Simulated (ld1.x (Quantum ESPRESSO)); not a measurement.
# Pseudopotential generation for Ho: TM, PBEsol, part 2 of 2

Aim: build the potential from the settings below, then test how well it stands in for the atom: other configurations, scattering, ghost states and the plane-wave cutoff that it needs.

ld1.x (Quantum ESPRESSO) 7.5; PBEsol, scalar-relativistic. Step numbers count through all parts.

## 3. Transferability test

Ho.test.in

```
 &input
   title='Ho', zed=67., rel=1, dft='PBESOL', iswitch=2,
   config='[Xe] 4f11 5d0 6s2 6p0'
 /
 &test
   file_pseudo='Ho.UPF', nconf=8,
   configts(1)='4f11 5d0 6s2 6p0',
   configts(2)='4f11 5d0 6s1 6p0',
   configts(3)='4f11 5d0 6s0 6p0',
   configts(4)='4f10 5d0 6s0 6p0',
   configts(5)='4f11 5d0.5 6s1.5 6p0',
   configts(6)='4f11 5d1 6s0 6p0',
   configts(7)='4f12 5d0 6s0 6p0',
   configts(8)='4f11 5d1 6s1 6p0'
 /
```

The run is started by

```sh
$ ld1.x < Ho.test.in > Ho.test.out
```

Ho.test.out, the pseudopotential blocks, each with the warnings that came before it:

```text
     ---------------------- Testing the pseudopotential ----------------------

     Ho
     scalar relativistic calculation

     atomic number is 67.00   valence charge is 13.00
     dft =PBESOL   lsd =0 sic =0 latt =0  beta=0.20 tr2=1.0E-14
     mesh =1265 r(mesh) =  99.01857 xmin = -7.00 dx = 0.01250

     n l     nl             e AE (Ry)        e PS (Ry)    De AE-PS (Ry)
     4 3     4F   1(11.00)       -0.23422       -0.23420       -0.00003
     3 2     5D   1( 0.00)       -0.07781       -0.07781       -0.00000
     1 0     6S   1( 2.00)       -0.27972       -0.27973        0.00000
     2 1     6P   1( 0.00)       -0.08283       -0.08283       -0.00000

     eps = 4.7E-16  iter =  9

     Etot =  -25224.498643 Ry,  -12612.249321 Ha, -343196.787714 eV
     Etotps =  -190.932908 Ry,     -95.466454 Ha,   -2597.774550 eV

     Ekin =     381.863048 Ry,     190.931524 Ha,    5195.511440 eV
     Encl =    -316.116700 Ry,    -158.058350 Ha,   -4300.986809 eV
     Ehrt =     143.566214 Ry,      71.783107 Ha,    1953.317845 eV
     Ecxc =     -81.643951 Ry,     -40.821976 Ha,   -1110.822546 eV
     (Ecc =     -46.727336 Ry,     -23.363668 Ha,    -635.757789 eV)
     Epseu=    -318.601518 Ry,    -159.300759 Ha,   -4334.794480 eV

     ---------------------- End of pseudopotential test ----------------------

     Warning: n=2, l=1 expected 0 nodes, found 1
     ---------------------- Testing the pseudopotential ----------------------

     Ho
     scalar relativistic calculation

     atomic number is 67.00   valence charge is 13.00
     dft =PBESOL   lsd =0 sic =0 latt =0  beta=0.20 tr2=1.0E-14
     mesh =1265 r(mesh) =  99.01857 xmin = -7.00 dx = 0.01250

     n l     nl             e AE (Ry)        e PS (Ry)    De AE-PS (Ry)
     4 3     4F   1(11.00)       -0.71335       -0.71343        0.00008
     3 2     5D   1( 0.00)       -0.49837       -0.50064        0.00227
     1 0     6S   1( 1.00)       -0.65706       -0.65869        0.00163
     2 1     6P   1( 0.00)       -0.39781       -0.46383        0.06602  !

     eps = 4.4E-15  iter =  9

     Etot =  -25224.033918 Ry,  -12612.016959 Ha, -343190.464806 eV
     Etotps =  -190.467432 Ry,     -95.233716 Ha,   -2591.441428 eV
     dEtot_ae =       0.464725 Ry
     dEtot_ps =       0.465476 Ry,   Delta E=      -0.000751 Ry

     Ekin =     382.327804 Ry,     191.163902 Ha,    5201.834776 eV
     Encl =    -309.850967 Ry,    -154.925483 Ha,   -4215.737166 eV
     Ehrt =     137.649028 Ry,      68.824514 Ha,    1872.810431 eV
     Ecxc =     -81.363784 Ry,     -40.681892 Ha,   -1107.010677 eV
     (Ecc =     -46.727336 Ry,     -23.363668 Ha,    -635.757789 eV)
     Epseu=    -319.229513 Ry,    -159.614757 Ha,   -4343.338792 eV

     ---------------------- End of pseudopotential test ----------------------

     ---------------------- Testing the pseudopotential ----------------------

     Ho
     scalar relativistic calculation

     atomic number is 67.00   valence charge is 13.00
     dft =PBESOL   lsd =0 sic =0 latt =0  beta=0.20 tr2=1.0E-14
     mesh =1265 r(mesh) =  99.01857 xmin = -7.00 dx = 0.01250

     n l     nl             e AE (Ry)        e PS (Ry)    De AE-PS (Ry)
     4 3     4F   1(11.00)       -1.27202       -1.27621        0.00420
     3 2     5D   1( 0.00)       -0.98869       -0.99884        0.01015  !
     1 0     6S   1( 0.00)       -1.06666       -1.07502        0.00836  !
     2 1     6P   1( 0.00)       -0.73905       -0.73905        0.00000

     eps = 7.9E-16  iter =  9

     Etot =  -25223.174249 Ry,  -12611.587125 Ha, -343178.768425 eV
     Etotps =  -189.603228 Ry,     -94.801614 Ha,   -2579.683332 eV
     dEtot_ae =       1.324393 Ry
     dEtot_ps =       1.329680 Ry,   Delta E=      -0.005287 Ry

     Ekin =     382.963518 Ry,     191.481759 Ha,    5210.484104 eV
     Encl =    -302.455918 Ry,    -151.227959 Ha,   -4115.122400 eV
     Ehrt =     131.202153 Ry,      65.601077 Ha,    1785.096237 eV
     Ecxc =     -81.079068 Ry,     -40.539534 Ha,   -1103.136921 eV
     (Ecc =     -46.727336 Ry,     -23.363668 Ha,    -635.757789 eV)
     Epseu=    -320.233913 Ry,    -160.116957 Ha,   -4357.004353 eV

     ---------------------- End of pseudopotential test ----------------------

     Warning: n=1, l=0 expected 0 nodes, found 1
     Warning: n=4, l=3 expected 0 nodes, found 1
     ---------------------- Testing the pseudopotential ----------------------

     Ho
     scalar relativistic calculation

     atomic number is 67.00   valence charge is 13.00
     dft =PBESOL   lsd =0 sic =0 latt =0  beta=0.20 tr2=1.0E-14
     mesh =1265 r(mesh) =  99.01857 xmin = -7.00 dx = 0.01250

     n l     nl             e AE (Ry)        e PS (Ry)    De AE-PS (Ry)
     4 3     4F   1(10.00)       -2.58273       -2.81177        0.22904  !
     3 2     5D   1( 0.00)       -1.82868       -1.90063        0.07194  !
     1 0     6S   1( 0.00)       -1.70456       -1.70456        0.00000
     2 1     6P   1( 0.00)       -1.27998       -1.27998        0.00000

     eps = 9.8E-16  iter =  7

     Etot =  -25221.263076 Ry,  -12610.631538 Ha, -343152.765586 eV
     Etotps =  -187.589459 Ry,     -93.794730 Ha,   -2552.284618 eV
     dEtot_ae =       3.235567 Ry
     dEtot_ps =       3.343448 Ry,   Delta E=      -0.107882 Ry

     Ekin =     369.013903 Ry,     184.506952 Ha,    5020.689928 eV
     Encl =    -282.219353 Ry,    -141.109676 Ha,   -3839.789910 eV
     Ehrt =     114.906732 Ry,      57.453366 Ha,    1563.385728 eV
     Ecxc =     -79.120910 Ry,     -39.560455 Ha,   -1076.494814 eV
     (Ecc =     -46.727336 Ry,     -23.363668 Ha,    -635.757789 eV)
     Epseu=    -310.169832 Ry,    -155.084916 Ha,   -4220.075550 eV

     ---------------------- End of pseudopotential test ----------------------

     ---------------------- Testing the pseudopotential ----------------------

     Ho
     scalar relativistic calculation

     atomic number is 67.00   valence charge is 13.00
     dft =PBESOL   lsd =0 sic =0 latt =0  beta=0.20 tr2=1.0E-14
     mesh =1265 r(mesh) =  99.01857 xmin = -7.00 dx = 0.01250

     n l     nl             e AE (Ry)        e PS (Ry)    De AE-PS (Ry)
     4 3     4F   1(11.00)       -0.20643       -0.20025       -0.00618  !
     3 2     5D   1( 0.50)       -0.06616       -0.06551       -0.00065
     1 0     6S   1( 1.50)       -0.27198       -0.27228        0.00029
     2 1     6P   1( 0.00)       -0.08196       -0.08196        0.00000

     eps = 5.5E-15  iter = 13

     Etot =  -25224.396686 Ry,  -12612.198343 Ha, -343195.400517 eV
     Etotps =  -190.830613 Ry,     -95.415307 Ha,   -2596.382763 eV
     dEtot_ae =       0.101957 Ry
     dEtot_ps =       0.102294 Ry,   Delta E=      -0.000337 Ry

     Ekin =     381.823080 Ry,     190.911540 Ha,    5194.967649 eV
     Encl =    -316.651828 Ry,    -158.325914 Ha,   -4308.267603 eV
     Ehrt =     143.948561 Ry,      71.974281 Ha,    1958.519951 eV
     Ecxc =     -81.681156 Ry,     -40.840578 Ha,   -1111.328747 eV
     (Ecc =     -46.727336 Ry,     -23.363668 Ha,    -635.757789 eV)
     Epseu=    -318.269270 Ry,    -159.134635 Ha,   -4330.274014 eV

     ---------------------- End of pseudopotential test ----------------------

     ---------------------- Testing the pseudopotential ----------------------

     Ho
     scalar relativistic calculation

     atomic number is 67.00   valence charge is 13.00
     dft =PBESOL   lsd =0 sic =0 latt =0  beta=0.20 tr2=1.0E-14
     mesh =1265 r(mesh) =  99.01857 xmin = -7.00 dx = 0.01250

     n l     nl             e AE (Ry)        e PS (Ry)    De AE-PS (Ry)
     4 3     4F   1(11.00)       -0.59367       -0.57582       -0.01785  !
     3 2     5D   1( 1.00)       -0.41951       -0.41815       -0.00136
     1 0     6S   1( 0.00)       -0.59815       -0.60011        0.00196
     2 1     6P   1( 0.00)       -0.35600       -0.36188        0.00588  !

     eps = 5.0E-15  iter = 11

     Etot =  -25223.864843 Ry,  -12611.932421 Ha, -343188.164426 eV
     Etotps =  -190.296555 Ry,     -95.148278 Ha,   -2589.116531 eV
     dEtot_ae =       0.633800 Ry
     dEtot_ps =       0.636353 Ry,   Delta E=      -0.002553 Ry

     Ekin =     382.168834 Ry,     191.084417 Ha,    5199.671882 eV
     Encl =    -311.910821 Ry,    -155.955411 Ha,   -4243.762914 eV
     Ehrt =     139.230357 Ry,      69.615178 Ha,    1894.325506 eV
     Ecxc =     -81.533651 Ry,     -40.766825 Ha,   -1109.321829 eV
     (Ecc =     -46.727336 Ry,     -23.363668 Ha,    -635.757789 eV)
     Epseu=    -318.251274 Ry,    -159.125637 Ha,   -4330.029175 eV

     ---------------------- End of pseudopotential test ----------------------

     BEWARE! Errors in PS-KS equations
     Warning: n=3, l=2 expected 0 nodes, found 2
     ---------------------- Testing the pseudopotential ----------------------

     Ho
     scalar relativistic calculation

     atomic number is 67.00   valence charge is 13.00
     dft =PBESOL   lsd =0 sic =0 latt =0  beta=0.20 tr2=1.0E-14
     mesh =1265 r(mesh) =  99.01857 xmin = -7.00 dx = 0.01250

     n l     nl             e AE (Ry)        e PS (Ry)    De AE-PS (Ry)
     4 3     4F   1(12.00)       -0.26634       -0.02397       -0.24237  !
     3 2     5D   1( 0.00)       -0.33514       -0.33514        0.00000
     1 0     6S   1( 0.00)       -0.54230       -0.54230        0.00000
     2 1     6P   1( 0.00)       -0.31873       -0.31873        0.00000

     eps = 1.4E-27  iter =  7

     Etot =  -25223.909842 Ry,  -12611.954921 Ha, -343188.776670 eV
     Etotps =   -47.014979 Ry,     -23.507490 Ha,    -639.671377 eV
     dEtot_ae =       0.588801 Ry
     dEtot_ps =     143.917929 Ry,   Delta E=    -143.329128 Ry

     Ekin =      -0.287643 Ry,      -0.143822 Ha,      -3.913588 eV
     Encl =       0.000000 Ry,       0.000000 Ha,       0.000000 eV
     Ehrt =       0.000000 Ry,       0.000000 Ha,       0.000000 eV
     Ecxc =     -46.727336 Ry,     -23.363668 Ha,    -635.757789 eV
     (Ecc =     -46.727336 Ry,     -23.363668 Ha,    -635.757789 eV)

     ---------------------- End of pseudopotential test ----------------------

     ---------------------- Testing the pseudopotential ----------------------

     Ho
     scalar relativistic calculation

     atomic number is 67.00   valence charge is 13.00
     dft =PBESOL   lsd =0 sic =0 latt =0  beta=0.20 tr2=1.0E-14
     mesh =1265 r(mesh) =  99.01857 xmin = -7.00 dx = 0.01250

     n l     nl             e AE (Ry)        e PS (Ry)    De AE-PS (Ry)
     4 3     4F   1(11.00)       -0.18936       -0.17925       -0.01011  !
     3 2     5D   1( 1.00)       -0.06125       -0.06082       -0.00044
     1 0     6S   1( 1.00)       -0.26897       -0.27001        0.00104
     2 1     6P   1( 0.00)       -0.08431       -0.08431        0.00000

     eps = 1.8E-15  iter = 12

     Etot =  -25224.293331 Ry,  -12612.146665 Ha, -343193.994301 eV
     Etotps =  -190.726545 Ry,     -95.363272 Ha,   -2594.966838 eV
     dEtot_ae =       0.205312 Ry
     dEtot_ps =       0.206363 Ry,   Delta E=      -0.001051 Ry

     Ekin =     381.823891 Ry,     190.911945 Ha,    5194.978685 eV
     Encl =    -317.002295 Ry,    -158.501148 Ha,   -4313.035948 eV
     Ehrt =     144.178829 Ry,      72.089414 Ha,    1961.652898 eV
     Ecxc =     -81.707452 Ry,     -40.853726 Ha,   -1111.686514 eV
     (Ecc =     -46.727336 Ry,     -23.363668 Ha,    -635.757789 eV)
     Epseu=    -318.019517 Ry,    -159.009759 Ha,   -4326.875959 eV

     ---------------------- End of pseudopotential test ----------------------
```

1 test gave no usable energy difference (4f12 5d0 6s0 6p0).

Energies count from the reference configuration 4f11 5d0 6s2 6p0; the error is all-electron less pseudo. A star marks tests that logged a warning.

```csv
valence configuration,charge,ΔE all-electron (eV),error AE − PS (meV)
4f11 5d0 6s1 6p0 *,+1,6.323,-10
4f11 5d0 6s0 6p0,+2,18.019,-72
4f10 5d0 6s0 6p0 *,+3,44.022,-1468
4f11 5d0.5 6s1.5 6p0,0,1.387,-4.6
4f11 5d1 6s0 6p0,+1,8.623,-35
4f11 5d1 6s1 6p0,0,2.793,-14
```

## 4. Scattering by logarithmic derivatives

Taken from the files of the generation run. The phase is arctan(r·u′/u) with u = r·R, unwrapped, with energies in Ry. A pole is an energy at which the radial function vanishes at the test radius. The pseudo phase is shifted by a multiple of π to meet the all-electron one at the reference energy. Levels narrower than the energy grid can be missing from the poles. The last column is the largest difference on the grid between −1 and +1 Ry.

| channel | radius (bohr) | reference (Ry) | poles AE | poles PS | window around the reference with phases within 0.05 rad (Ry) | largest difference near zero (rad) |
| --- | --- | --- | --- | --- | --- | --- |
| s | 4.54 | -0.28 | 0.13, 2.78 | -1.43, 0.13, 2.52 | -1.4 to 1.0 | 0.014 |
| p | 4.54 | -0.08 | -1.91, 0.71, 3.58 | 0.03, 0.78, 3.47 | -1.9 to 0.0 | 3.121 |
| d | 4.54 | -0.08 | 0.09, 1.89 | 0.09, 1.92 | below 0.7 | 0.059 |
| f | 4.54 | -0.23 | -0.23, 1.50, 3.80 | -0.23, 1.52, 3.96 | below 2.2 | 0.031 |

Phases (rad) along the scan:

```tsv
E (Ry)	p AE	p PS	d AE	d PS
-2.00	1.396	-1.738	1.413	1.413
-1.52	-1.765	-1.768	1.389	1.389
-1.04	-1.818	-1.822	1.348	1.348
-0.56	-1.952	-1.958	1.250	1.250
-0.08	-2.988	-2.988	-0.766	-0.766
0.40	-4.565	-7.681	-1.886	-1.883
0.88	-4.762	-7.882	-3.693	-3.635
1.36	-4.910	-8.014	-4.560	-4.551
1.84	-5.495	-8.403	-4.704	-4.697
2.32	-7.512	-10.596	-4.794	-4.784
2.80	-7.744	-10.886	-4.935	-4.909
3.28	-7.822	-10.972	-6.083	-5.665
3.76	-7.871	-11.028	-7.621	-7.581
4.24	-7.919	-11.094	-7.768	-7.757
4.72	-7.990	-11.249	-7.827	-7.821
```

## 5. Cutoff and ghost test in a Bessel basis

This step uses the generator's waves and projectors in a separate script. Basis: spherical Bessel functions vanishing at 20 bohr, q² up to the cutoff; potential fixed at the reference.

All-electron valence levels (Ry): 6s -0.2797, 6p -0.0828, 4f -0.2342, 5d -0.0778. The lowest levels of each channel (Ry) by cutoff; the last column sums, over occupied levels, occupation times the distance from the level at 400 Ry. A positive value at high cutoff is not a bound level.

```tsv
cutoff (Ry)	s #1	s #2	p #1	f #1	d #1	Σ f·Δε (mRy)
8	-1.2063	-0.2787	-0.0828	0.0973	-0.0460	3643.9
15	-1.4300	-0.2796	-0.0828	0.0973	-0.0761	3642.2
25	-1.4320	-0.2797	-0.0828	0.0973	-0.0778	3641.9
40	-1.4322	-0.2797	-0.0828	0.0973	-0.0778	3641.9
55	-1.4322	-0.2797	-0.0828	0.0973	-0.0778	3641.9
90	-1.4322	-0.2797	-0.0828	0.0973	-0.0778	3641.8
120	-1.4322	-0.2797	-0.0828	0.0973	-0.0778	3641.8
180	-1.4322	-0.2797	-0.0828	0.0963	-0.0778	3630.8
260	-1.4322	-0.2797	-0.0828	-0.2259	-0.0778	86.8
300	-1.4322	-0.2797	-0.0828	-0.2330	-0.0778	8.9
400	-1.4322	-0.2797	-0.0828	-0.2338	-0.0778	0.0
```

The sum stays within 10 mRy from 300 Ry and within 1 mRy only somewhere over 300 Ry. The sum leaves out empty levels, which can need more. Ghost test: ghost state, bound below the all-electron valence or empty levels of the same l: s at -19.5 eV.

## 6. Summary of results

The summary covers parts 1 to 2.

```
                                                quantity                                                                              value
               cutoffs for 10 and 1 mRy, occupied levels                                                             300 Ry and over 300 Ry
                                            bound ghosts                                                                     s at -19.49 eV
                            largest test error (AE − PS)  -1468 meV, for 4f10 5d0 6s0 6p0 (one of 3 tests with a warning) (1 test unsolved)
largest phase difference near zero energy, channels read                                                                          3.121 rad
```

In words: A bound ghost (s) makes it unfit for use: electrons can fall into a state that the atom doesn't have. By total energies transferability is poor: the largest error is 1468 meV on 44.0 eV, for 4f10 5d0 6s0 6p0. Of the tests 1 gave no usable energy difference, which is a warning in itself. The potential is very hard: the looser tolerance needs 300 Ry. The tighter tolerance needs over 300 Ry, and converged work needs a cutoff nearer that. The slowest occupied level is 4f: taken alone it needs 300 Ry to come within 1 mRy, against 10 Ry for 6s. Near zero energy the largest phase difference among the channels read is 3.12 rad, in the p channel. A step near π is an extra or missing state, not a misfit of shape. The pseudo curves have poles with no partner nearby in the atom's: s at -1.43 Ry, p at 0.03 Ry. At positive energy that is a spurious or a displaced resonance. All of this concerns the isolated atom, not yet a solid.

Cost: the calculation behind this needed 1.6 s of wall time on one thread of Arm Neoverse V2. The machine was shared with other jobs, which can slow a run.
